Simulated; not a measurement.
# Hg4Pt: a trial structure relaxed, part 2 of 2

Where does Hg4Pt go from the start given, SiF4 type (I-43m, No. 217)?

DFT PBE, scalar-relativistic, plane waves, PAW.

### 4 Full relaxation

input.yaml reads:

```yaml
crystal:
  lattice:
    - [-3.1725507413, 3.1725507413, 3.1725507413]
    - [3.1725507413, -3.1725507413, 3.1725507413]
    - [3.1725507413, 3.1725507413, -3.1725507413]
  atoms:
    - { symbol: Hg, position: [0.5, 0.5, 0.5] }
    - { symbol: Hg, position: [0.5, 0.0, 0.0] }
    - { symbol: Hg, position: [0.0, 0.0, 0.5] }
    - { symbol: Hg, position: [0.0, 0.5, 0.0] }
    - { symbol: Pt, position: [0.0, 0.0, 0.0] }
basis:
  ecutwfc: 420
kpoints:
  mp_grid: { grid: [8, 8, 8] }
hamiltonian:
  xc: pbe
scf:
  occupations: { method: gaussian, width: 0.1 }
output:
  forces: true
  stress: true
  eigenvalues: true
  write_density: true
  write_potential: true
  elf: true
  volumetric_format: npy
relax:
  adjacent_minimum: "off"
  f_tol: 0.01
  max_steps: 80
  cell: { stress_tol: 0.05 }
```

The run is started by

```sh
> dft run input.yaml --threads 1 --pin off --max-ram 2560MiB --backend cpu --events-out ev --progress --plain --runs-dir out
```

Standard output:

```text
Warning: RAYON_NUM_THREADS=1 ignored (pool sized by the plan → 1); use --threads N
Engine: dft, aarch64-unknown-linux-gnu
Pseudopotentials: kind: paw
Pseudopotential: Hg, paw, valence charge 20, recommended cutoff 420 eV (normal), Hg.paw
Pseudopotential: Pt, paw, valence charge 18, recommended cutoff 420 eV (normal), Pt.paw
Functional definition: PBE
  parameter kappa = 0.804
  parameter beta = 0.06672455060314922
  exchange = pbe_x(kappa = kappa, mu = beta*pi^2/3)
  correlation = pbe_c(beta = beta)
Crystal: 5 atoms, lattice volume = 127.728 Å³
Basis set: ecut = 420 eV, 2491 PW (Γ), exchange–correlation on 80×80×80 points (8 copies of the dense FFT grid, shifted against one another)
Bands: 59, of which v1, the nominal top of the filled ones, is band 49 counted from 1 (48 counted from 0)
Symmetry: 48 space group operations
Space group: Im-3m (ITA 229), of the structure as read, at distance tolerance 5.0e-5 Å
k-points: 29 of 512
Non-local potential: Hg, projectors of the file, l = 0: 3, l = 1: 2, l = 2: 2, l = 3: 1
Non-local potential: Pt, projectors of the file, l = 0: 3, l = 1: 2, l = 2: 2, l = 3: 1
PAW form: soft (Blöchl's): semilocal exchange-correlation on the pseudo side does not see the compensation charge
PAW one-centre angular grid: Hg, 590 points (default); XC on 64 Gauss nodes
PAW one-centre angular grid: Pt, 590 points (default); XC on 64 Gauss nodes
Initial density: superposition of atomic densities (neutral atoms: chi_scale 0, normalization atom), corrected by the library's trained network
Initial wavefunctions: pseudopotential atomic-orbital guess
Functional: x = pbe(κ = 0.804, μ = 0.2195149727645171), c = pbe(β = 0.06672455060314922)
SCF iter   1: F=—  HF=-67777.408553 eV  |F-HF|=—  |Δ(HF+E_count)|=         —  Δρ=4.22e-3  dr2=2.80e-2  ethr=1.77e-3  ⟨swp⟩=6.2  Hψ=5816  notcnv=0  defer=15
preconditioner: auto → Kerker (q_TF=auto, 2.610 Å⁻¹)  [metal: Δε(μ)=0.087 eV  Ē_g=10.624 eV  σ=0.100 eV  W_gap=0.44  n_scr=42 (ndim 8)  ℏωp=25.0 eV  f_vac=0.108  D(μ)=1.22/eV (n_scr^D=0)]
SCF iter   2: F=—  HF=-67777.406825 eV  |F-HF|=—  |Δ(HF+E_count)|=   1.73e-3  Δρ=1.40e-3  dr2=1.02e-3  ethr=2.86e-5  ⟨swp⟩=2.4  Hψ=2694  notcnv=0  defer=20
preconditioner: auto → Resta (q_TF=auto, 2.610 Å⁻¹)  ε∞=6.6  [insulator: Δε(μ)=0.103 eV  Ē_g=10.617 eV  σ=0.100 eV  W_gap=0.51  n_scr=42 (ndim 8)  ℏωp=25.0 eV  f_vac=0.109  D(μ)=1.19/eV (n_scr^D=0)  ε∞_Penn≈6.6]
SCF iter   3: F=—  HF=-67777.407470 eV  |F-HF|=—  |Δ(HF+E_count)|=   6.44e-4  Δρ=7.92e-4  dr2=4.29e-4  ethr=1.04e-6  ⟨swp⟩=1.8  Hψ=1919  notcnv=0  defer=20
SCF iter   4: F=—  HF=-67777.407809 eV  |F-HF|=—  |Δ(HF+E_count)|=   3.39e-4  Δρ=1.11e-4  dr2=2.79e-5  ethr=4.38e-7  ⟨swp⟩=2.0  Hψ=2341  notcnv=0  defer=20
SCF iter   5: F=—  HF=-67777.407799 eV  |F-HF|=—  |Δ(HF+E_count)|=   9.31e-6  Δρ=5.61e-5  dr2=5.43e-6  ethr=2.85e-8  ⟨swp⟩=2.0  Hψ=2300  notcnv=0  defer=20
SCF iter   6: F=—  HF=-67777.407802 eV  |F-HF|=—  |Δ(HF+E_count)|=   2.26e-6  Δρ=1.29e-5  dr2=2.79e-7  ethr=5.54e-9  ⟨swp⟩=2.0  Hψ=2416  notcnv=0  defer=20
SCF iter   7: F=-67777.407802 eV  HF=-67777.407802 eV  |F-HF|=3.04e-8  |Δ(HF+E_count)|=   2.02e-7  Δρ=3.34e-6  dr2=1.48e-8  ethr=1.02e-10  ⟨swp⟩=12.9  Hψ=10795  notcnv=0
SCF 1 converged in 7 iterations: F = -67777.407802 eV  dr2 = 1.48e-8
relax step   1: F+E_penalty+E_count = -67777.40780187 eV  Δ(F+E_penalty+E_count) = +0.000e0 eV  max|allowed force component| = 3.050e-29 eV/Å  Δτ_max = 0.0000 Å  P = +0.641 GPa  Ω = 127.728 Å³  (7 SCF iters, dr2 threshold 1.00e-7 eV, accepted)
Crystal: 5 atoms, lattice volume = 129.910 Å³
Initial density: handed on by an earlier stage of this run
Initial wavefunctions: those handed on with the density
iter 1 solved again at ethr=1.22e-6 eV; its pass at ethr=3.10e-3 eV (dr2=1.20e-3 eV) is discarded
SCF iter   1: F=—  HF=-67777.408737 eV  |F-HF|=—  |Δ(HF+E_count)|=         —  Δρ=9.79e-4  dr2=1.56e-3  ethr=1.22e-6  ⟨swp⟩=2.0  Hψ=8089  notcnv=0
preconditioner: auto → Kerker (q_TF=auto, 2.603 Å⁻¹)  [metal: Δε(μ)=0.099 eV  Ē_g=10.519 eV  σ=0.100 eV  W_gap=0.50  n_scr=42 (ndim 8)  ℏωp=24.8 eV  f_vac=0.116  D(μ)=1.20/eV (n_scr^D=0)]
SCF iter   2: F=—  HF=-67777.408451 eV  |F-HF|=—  |Δ(HF+E_count)|=   2.86e-4  Δρ=3.96e-4  dr2=1.56e-4  ethr=1.22e-6  ⟨swp⟩=2.0  Hψ=1873  notcnv=0
SCF iter   3: F=—  HF=-67777.408444 eV  |F-HF|=—  |Δ(HF+E_count)|=   7.05e-6  Δρ=1.87e-4  dr2=3.58e-5  ethr=1.59e-7  ⟨swp⟩=2.2  Hψ=2517  notcnv=0
SCF iter   4: F=—  HF=-67777.408444 eV  |F-HF|=—  |Δ(HF+E_count)|=   1.52e-7  Δρ=4.42e-5  dr2=3.20e-6  ethr=3.65e-8  ⟨swp⟩=2.6  Hψ=2674  notcnv=0
SCF iter   5: F=-67777.408445 eV  HF=-67777.408445 eV  |F-HF|=1.58e-7  |Δ(HF+E_count)|=   4.91e-7  Δρ=1.42e-5  dr2=3.32e-7  ethr=5.10e-10  ⟨swp⟩=9.3  Hψ=10948  notcnv=0
SCF 2 converged in 5 iterations: F = -67777.408445 eV  dr2 = 3.32e-7
relax step   2: F+E_penalty+E_count = -67777.40844507 eV  Δ(F+E_penalty+E_count) = -6.432e-4 eV  max|allowed force component| = 1.363e-28 eV/Å  Δτ_max = 0.0000 Å  P = -0.427 GPa  Ω = 129.910 Å³  energy of the carried Pulay correction = -6.673e-4 eV  (5 SCF iters, dr2 threshold 5.00e-7 eV, accepted)
Crystal: 5 atoms, lattice volume = 129.028 Å³
iter 1 solved again at ethr=1.66e-7 eV; its pass at ethr=3.10e-3 eV (dr2=1.63e-4 eV) is discarded
SCF iter   1: F=—  HF=-67777.409976 eV  |F-HF|=—  |Δ(HF+E_count)|=         —  Δρ=3.97e-4  dr2=2.53e-4  ethr=1.66e-7  ⟨swp⟩=2.2  Hψ=6999  notcnv=0
preconditioner: auto → Resta (q_TF=auto, 2.606 Å⁻¹)  ε∞=6.6  [insulator: Δε(μ)=0.100 eV  Ē_g=10.550 eV  σ=0.100 eV  W_gap=0.50  n_scr=42 (ndim 8)  ℏωp=24.9 eV  f_vac=0.114  D(μ)=1.20/eV (n_scr^D=0)  ε∞_Penn≈6.6]
SCF iter   2: F=—  HF=-67777.409931 eV  |F-HF|=—  |Δ(HF+E_count)|=   4.56e-5  Δρ=1.62e-4  dr2=2.83e-5  ethr=1.66e-7  ⟨swp⟩=2.0  Hψ=2641  notcnv=0
SCF iter   3: F=—  HF=-67777.409928 eV  |F-HF|=—  |Δ(HF+E_count)|=   2.68e-6  Δρ=8.45e-5  dr2=6.14e-6  ethr=2.89e-8  ⟨swp⟩=2.0  Hψ=1847  notcnv=0
SCF iter   4: F=—  HF=-67777.409928 eV  |F-HF|=—  |Δ(HF+E_count)|=   9.28e-8  Δρ=3.89e-5  dr2=1.59e-6  ethr=6.27e-9  ⟨swp⟩=1.0  Hψ=1711  notcnv=0
SCF iter   5: F=-67777.409928 eV  HF=-67777.409928 eV  |F-HF|=1.73e-9  |Δ(HF+E_count)|=   7.07e-8  Δρ=8.40e-6  dr2=8.51e-8  ethr=4.66e-10  ⟨swp⟩=8.1  Hψ=9730  notcnv=0
SCF 3 converged in 5 iterations: F = -67777.409928 eV  dr2 = 8.51e-8
relax step   3: F+E_penalty+E_count = -67777.40992799 eV  Δ(F+E_penalty+E_count) = -1.483e-3 eV  max|allowed force component| = 4.228e-29 eV/Å  Δτ_max = 0.0000 Å  P = -0.011 GPa  Ω = 129.028 Å³  energy of the carried Pulay correction = -3.991e-4 eV  (5 SCF iters, dr2 threshold 4.56e-7 eV, accepted)
Initial wavefunctions: pseudopotential atomic-orbital guess (no wavefunctions were taken with the density)
iter 1 solved again at ethr=7.09e-8 eV; its pass at ethr=3.10e-3 eV (dr2=6.95e-5 eV) is discarded
SCF iter   1: F=—  HF=-67777.407974 eV  |F-HF|=—  |Δ(HF+E_count)|=         —  Δρ=2.74e-4  dr2=2.64e-6  ethr=7.09e-8  ⟨swp⟩=3.0  Hψ=10148  notcnv=0
preconditioner: auto → Resta (q_TF=auto, 2.606 Å⁻¹)  ε∞=6.6  [insulator: Δε(μ)=0.100 eV  Ē_g=10.553 eV  σ=0.100 eV  W_gap=0.50  n_scr=42 (ndim 8)  ℏωp=24.9 eV  f_vac=0.114  D(μ)=1.20/eV (n_scr^D=0)  ε∞_Penn≈6.6]
SCF iter   2: F=—  HF=-67777.409705 eV  |F-HF|=—  |Δ(HF+E_count)|=   1.73e-3  Δρ=1.39e-4  dr2=6.06e-7  ethr=2.70e-9  ⟨swp⟩=2.7  Hψ=2610  notcnv=0
SCF iter   3: F=—  HF=-67777.410294 eV  |F-HF|=—  |Δ(HF+E_count)|=   5.89e-4  Δρ=1.64e-5  dr2=1.24e-7  ethr=6.18e-10  ⟨swp⟩=2.2  Hψ=2553  notcnv=0
SCF iter   4: F=—  HF=-67777.410300 eV  |F-HF|=—  |Δ(HF+E_count)|=   5.50e-6  Δρ=4.64e-6  dr2=1.40e-8  ethr=1.27e-10  ⟨swp⟩=2.0  Hψ=2363  notcnv=0
SCF iter   5: F=—  HF=-67777.410300 eV  |F-HF|=—  |Δ(HF+E_count)|=   4.40e-7  Δρ=1.35e-6  dr2=3.38e-9  ethr=1.43e-11  ⟨swp⟩=2.0  Hψ=2048  notcnv=0
SCF iter   6: F=—  HF=-67777.410300 eV  |F-HF|=—  |Δ(HF+E_count)|=   2.07e-8  Δρ=5.10e-7  dr2=8.31e-10  ethr=3.45e-12  ⟨swp⟩=2.0  Hψ=2290  notcnv=0
SCF iter   7: F=—  HF=-67777.410300 eV  |F-HF|=—  |Δ(HF+E_count)|=  9.90e-10  Δρ=1.79e-7  dr2=1.11e-10  ethr=1.00e-12  ⟨swp⟩=2.0  Hψ=2403  notcnv=0
SCF iter   8: F=-67777.410300 eV  HF=-67777.410300 eV  |F-HF|=4.37e-11  |Δ(HF+E_count)|=  1.02e-10  Δρ=4.20e-8  dr2=6.56e-12  ethr=1.00e-12  ⟨swp⟩=5.9  Hψ=6536  notcnv=0
SCF 4 converged in 8 iterations: F = -67777.410300 eV  dr2 = 6.56e-12
relax step   4: F+E_penalty+E_count = -67777.41030010 eV  Δ(F+E_penalty+E_count) = -3.721e-4 eV  max|allowed force component| = 2.204e-29 eV/Å  Δτ_max = 0.0000 Å  P = -0.013 GPa  Ω = 129.028 Å³  stress off target by 1.31e-2 GPa  SCF on the basis re-selected at this cell (its energy is not comparable with the rows above)  (8 SCF iters)
basis re-selected at this cell: Δ(F+E_penalty+E_count) = -3.721e-4 eV, ΔP = -0.002 GPa vs the last step (what re-selecting the basis moved, of the pressure what is left beyond the Pulay correction that the steps carried, after the strain that the cell walked since its last selection, with what the two solves' SCF thresholds leave and, on support functions, any second-order correction that the steps lacked; it is no measure of the basis error at this ecutwfc). This SCF's stress stands 1.31e-2 GPa from its target on what of the cell is left free (relax.cell.stress_tol is 5.00e-2 GPa) and its largest allowed force component is 2.20e-29 eV/Å (relax.f_tol is 1.00e-2 eV/Å): within both
SCF converged after 8 iterations
Free energy (F): -67777.410300 eV
Harris-Foulkes:  -67777.410300 eV  (|F-HF|=4.37e-11)
Internal energy: -67777.404294 eV  (E = F + TS)
E sigma→0 (E₀):  -67777.407297 eV
Entropy (-TS):   -0.006006 eV (-1.201 meV/atom)
Fermi energy:    13.255766 eV
--- Per-component energies (eV) ---
  E_band       = -2009.634181
  E_kinetic    = 3052.082830
  E_local      = -13927.535331  (includes V_loc(G=0)·N_el)
  E_nonlocal   = 487.777689
  E_hartree    = 5892.302593
  E_xc         = -1143.679153
  E_vxc        = -1352.134885  (∫ρ·V_xc dr)
  E_paw        = -49231.329299  (= ΣΔE_a)
  E_vpaw       = -2054.433786  (= ΣTr[D̂ρ^β])
  E_aug_tail   = 0.003890  (compensation charges beyond the density's cutoff)
  E_ewald      = -12907.027512
  E_smearing   = -0.006006  (= −TS)
  E_closure    = 0.000000  (closes the sum)
  Σ components = -67777.410300   (vs F -67777.410300, Δ=0.00e0)
--- Forces (eV/Å), atoms counted from 1 ---
  atom   1  Hg     0.00000000    -0.00000000     0.00000000
  atom   2  Hg     0.00000000    -0.00000000    -0.00000000
  atom   3  Hg    -0.00000000     0.00000000    -0.00000000
  atom   4  Hg     0.00000000     0.00000000     0.00000000
  atom   5  Pt    -0.00000000     0.00000000    -0.00000000
  max |Σ_I F_I| component: 4.76e-29 eV/Å
--- Stress (GPa, compression-positive) ---
       -0.013132      -0.000000      -0.000000
       -0.000000      -0.013132      -0.000000
       -0.000000      -0.000000      -0.013132
  P = ⅓ Tr σ = -0.0131 GPa (-0.131 kbar)
--- Band table (eV; the first three rows and the last of 29) ---
  k-point 0: bands = ["-101.8487", "-101.8477", "-101.8477", "-101.8477", "-85.2546", "-50.3066", "-50.3066", "-50.3066", "-50.3032", "-50.3032", "-50.3032", "-50.2839", "-50.2839", "-50.2839", "-50.2836", "-50.2836", "-50.2762", "-39.4824", "-39.4824", "-39.4824", "4.0467", "5.1093", "5.1093", "5.2342", "5.2342", "5.2342", "5.5180", "5.5180", "5.5511", "6.0291", "6.0291", "6.0291", "6.4449", "6.4449", "6.4449", "6.7699", "6.7699", "6.7699", "7.2650", "7.2650", "7.2650", "10.1657", "10.1657", "10.1657", "10.9078", "10.9078", "13.1845", "13.1845", "13.1845", "14.2900", "14.2900", "14.2900", "14.4238", "14.4238", "14.4238", "17.0485", "19.7875", "19.7875", "21.1095"]
  k-point 1: bands = ["-101.8486", "-101.8478", "-101.8477", "-101.8477", "-85.2546", "-50.3063", "-50.3063", "-50.3058", "-50.3028", "-50.3028", "-50.3023", "-50.2846", "-50.2846", "-50.2845", "-50.2840", "-50.2837", "-50.2769", "-39.4827", "-39.4826", "-39.4824", "4.1569", "5.1475", "5.1673", "5.2538", "5.2872", "5.3096", "5.5550", "5.5551", "5.6267", "6.0119", "6.0338", "6.0679", "6.4095", "6.4412", "6.4451", "6.7329", "6.7541", "6.7555", "7.1485", "7.2043", "7.2079", "9.9605", "10.0084", "10.1274", "10.8378", "10.8406", "12.0936", "12.4736", "13.2848", "13.8613", "14.1367", "14.4186", "15.2926", "15.3113", "15.4052", "17.5830", "19.9663", "20.1217", "20.4745"]
  k-point 2: bands = ["-101.8485", "-101.8479", "-101.8477", "-101.8477", "-85.2546", "-50.3057", "-50.3057", "-50.3032", "-50.3013", "-50.3012", "-50.2997", "-50.2869", "-50.2867", "-50.2866", "-50.2853", "-50.2833", "-50.2784", "-39.4835", "-39.4830", "-39.4824", "4.4364", "5.2465", "5.3203", "5.3371", "5.4307", "5.5209", "5.6604", "5.6626", "5.8619", "5.9658", "6.0529", "6.1650", "6.3063", "6.4365", "6.4510", "6.6313", "6.7099", "6.7153", "6.8446", "7.0338", "7.0400", "9.3394", "9.6919", "10.0500", "10.5601", "10.7112", "10.8558", "11.5558", "13.3712", "13.6467", "14.1864", "14.9401", "16.1313", "16.6733", "16.7772", "18.6453", "19.6246", "19.6347", "20.7755"]
  k-point 28: bands = ["-101.8482", "-101.8482", "-101.8482", "-101.8473", "-85.2546", "-50.3083", "-50.3083", "-50.3032", "-50.3032", "-50.3032", "-50.3017", "-50.2851", "-50.2851", "-50.2851", "-50.2798", "-50.2798", "-50.2798", "-39.4846", "-39.4846", "-39.4846", "5.4437", "5.4437", "5.4437", "5.4456", "5.4456", "5.4456", "5.7459", "5.7459", "5.7459", "6.2654", "6.2654", "6.2654", "6.3689", "6.3689", "6.3689", "6.6996", "6.8698", "6.8698", "7.2951", "7.2951", "8.5576", "9.4449", "9.4449", "9.4449", "9.5252", "9.5252", "9.6257", "9.6257", "9.6257", "12.7723", "12.7723", "15.3964", "17.9907", "17.9907", "17.9907", "20.5241", "22.0027", "22.0027", "22.0027"]
--- Relaxed structure (3 steps of the walk, 3 accepted, 1 SCFs on fresh bases) ---
  F+E_penalty+E_count = -67777.41030010 eV   max|allowed force component| = 2.204e-29 eV/Å   (the final SCF, on the basis selected at the relaxed cell)
  cell:  # Å, volume = 129.0283 Å³
    - [-3.1832808389164264, 3.1832808389164264, 3.1832808389164264]
    - [3.1832808389164264, -3.1832808389164264, 3.1832808389164264]
    - [3.1832808389164264, 3.1832808389164264, -3.1832808389164264]
  atoms:
    - { symbol: Hg, position: [0.5, 0.5, 0.5] }
    - { symbol: Hg, position: [0.5, 0.0, 0.0] }
    - { symbol: Hg, position: [0.0, 0.0, 0.5] }
    - { symbol: Hg, position: [0.0, 0.5, 0.0] }
    - { symbol: Pt, position: [-1.0572178314622097e-37, -4.969911860684084e-37, -3.596516734087931e-37] }
```

Wall time 49 s (1 thread of Arm Neoverse V1, shared host); peak memory 0.48 GiB.

Relaxation path:

```
step  E - E(step 1) (eV/cell)  largest force component (eV/Å)  pressure (GPa)  volume (Å³)
   1                   0.0000                          0.0000            0.64       127.73
   2                  -0.0006                          0.0000           -0.43       129.91
   3                  -0.0021                          0.0000           -0.01       129.03
   4                  -0.0025                          0.0000           -0.01       129.03
```

Step 1 is the start. Step 4 repeats the geometry before it on a plane-wave basis chosen anew for that cell, so its energy need not be comparable with the rows above.

Lengths and angles in the start's conventional setting:

|  | before | after | change |
| --- | --- | --- | --- |
| a (Å) | 6.345 | 6.367 | +0.3 % |
| b (Å) | 6.345 | 6.367 | +0.3 % |
| c (Å) | 6.345 | 6.367 | +0.3 % |
| volume (Å³/atom) | 25.55 | 25.81 | +1.0 % |
| shortest distance (Å) | 2.748 | 2.757 | +0.3 % |
| space group (0.01 Å) | Im-3m | Im-3m | same |

The run keeps the 48 symmetry operations of the start, so it could not have lowered the symmetry.

Axes a, b and c in the maps are those of this run's conventional cell (a, b, c = 6.367, 6.367, 6.367 Å).

Density in a lattice plane of the grid's cell (edges 6.37 and 6.37 Å, at 0.250 of the third edge), which holds Hg.

Ten even steps from '0' (0.03 e/Å³) to '9' (17.47 e/Å³):
```
000000000000000000000000
000000000000000000000000
000012221000000012221000
000035753000000035753000
000147974100000147974100
000035753000000035753000
000012221000000012221000
000000000000000000000000
000000000000000000000000
000000000000000000000000
000000000000000000000000
000000000000000000000000
000012221000000012221000
000035753000000035753000
000147974100000147974100
000035753000000035753000
000012221000000012221000
000000000000000000000000
000000000000000000000000
000000000000000000000000
```
Columns run along the first of these edges and rows up along the second, over one cell in 24 and 20 even steps from the bottom left corner. Atoms in the plane (fractional): Hg at (0.25, 0.25), Hg at (0.75, 0.25), Hg at (0.25, 0.75), Hg at (0.75, 0.75).

ELF in the same plane.

Ten even steps from '0' (0.03) to '9' (0.80):
```
222222222210001222222222
222234443321012334443222
222345655432123455654322
223467766532123566776432
123568986532123568986532
123566776432223467766532
123455654322222345655432
012334443222222234443321
001222222222222222222210
000011112222222221111000
001222222222222222222210
012334443222222234443321
123455654322222345655432
123566776432223467766532
123568986532123568986532
223467766532123566776432
222345655432123455654322
222234443321012334443222
222222222210001222222222
222221111000000011112222
```
Columns run along the first of these edges and rows up along the second, over one cell in 24 and 20 even steps from the bottom left corner. Atoms in the plane (fractional): Hg at (0.25, 0.25), Hg at (0.75, 0.25), Hg at (0.25, 0.75), Hg at (0.75, 0.75).

Both are smooth fields of the valence electrons: close to the nuclei they are not physical.

### 5 Results

The summary covers parts 1 to 2. Changes of volume or cell count from the first structure of part 1.

Formation energies count from the elements, computed with the same settings in runs not shown here.

```
                          quantity                                                                      value
               cell (conventional)  a = 6.367 Å, b = 6.367 Å, c = 6.367 Å, α = 90.00°, β = 90.00°, γ = 90.00°
                       space group                                                            Im-3m (No. 229)
                            volume                                                              25.81 Å³/atom
                   gap on the mesh                                                               none (metal)
formation energy from the elements                                                             -0.124 eV/atom
```

What this shows: The structure ended in another space group than at the start: I-43m to Im-3m. With -0.12 eV/atom it lies under the elements, which doesn't yet make it stable against other compounds of them. These runs have no spin-orbit coupling; with Hg, Pt it would split and shift bands. Where forces pass 15 eV/Å atoms stand far too close, the PAW spheres overlap strongly and those numbers are rough.
